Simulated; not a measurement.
# WSiH₂+ (sextet): inputs that go wrong

1 input is run for WSiH₂+ (sextet) as typed; the log has to tell whether the result can be used and what must change.

Computed with an electronic-structure code, Gaussian basis. Level: the settings change from run to run.

22 further runs of the same task are left out: 3 for a known fault of the program, 10 that didn't finish, 9 set aside as unsound or not needed. Runs told in other sessions of the task aren't counted.

### Step 1. What is computed

The geometry is a PBE0/def2-TZVP stationary point (not a proven minimum) of the parent state, kept for this charge and spin. No spin-orbit coupling is included. Elements past krypton take def2 core potentials.

4 atoms, charge 1, spin multiplicity 6.

Atoms are counted from 1 here; the program's logs count them from 0.

Bond lengths: W1–Si2 2.363 Å, Si2–H3 1.483 Å, Si2–H4 1.483 Å. Angles: W1–Si2–H3 123.3°, W1–Si2–H4 123.3°, H3–Si2–H4 113.2°.

### Step 2. Input 1

in.yaml

```yaml
crystal:
  periodic: [false, false, false]
  atoms:
    - {symbol: W, position_ang: [-0.000745, 0.000000, 0.340097]}
    - {symbol: Si, position_ang: [0.008021, 0.000000, -2.022534]}
    - {symbol: H, position_ang: [-0.043853, 1.238202, -2.837273]}
    - {symbol: H, position_ang: [-0.043853, -1.238202, -2.837273]}
basis:
  gaussian: {orbitals: def2-SVP, fitting: {mean_field: def2-universal-jkfit}}
total_charge: 1
magnetization: {spin_polarized: false, initial_magnetization: 5}
correlation: {method: sc_nevpt2, electrons: outside_noble_gas, active_space: {window: {electrons: 7, orbitals: 7}, places: [1, 2]}}
```

The run is started by

```console
$ dft run in.yaml --threads 1 --pin off --events-out ev --progress --plain --max-ram 2393MiB
```

Log:

```text
Error: invalid value for `correlation.active_space`: name one of window, places and ras
```

Run time: 0.03 s. Hardware: 1 thread of Arm Neoverse V2, shared host.

**Diagnosis.** The run was refused. The active space is defined twice. Cure: keep one definition.

### Step 3. Summary

```
input                 level    ended                              cause    time
    1  NEVPT2(7,7)/def2-SVP  refused  the active space is defined twice  0.03 s
```

1 refused.
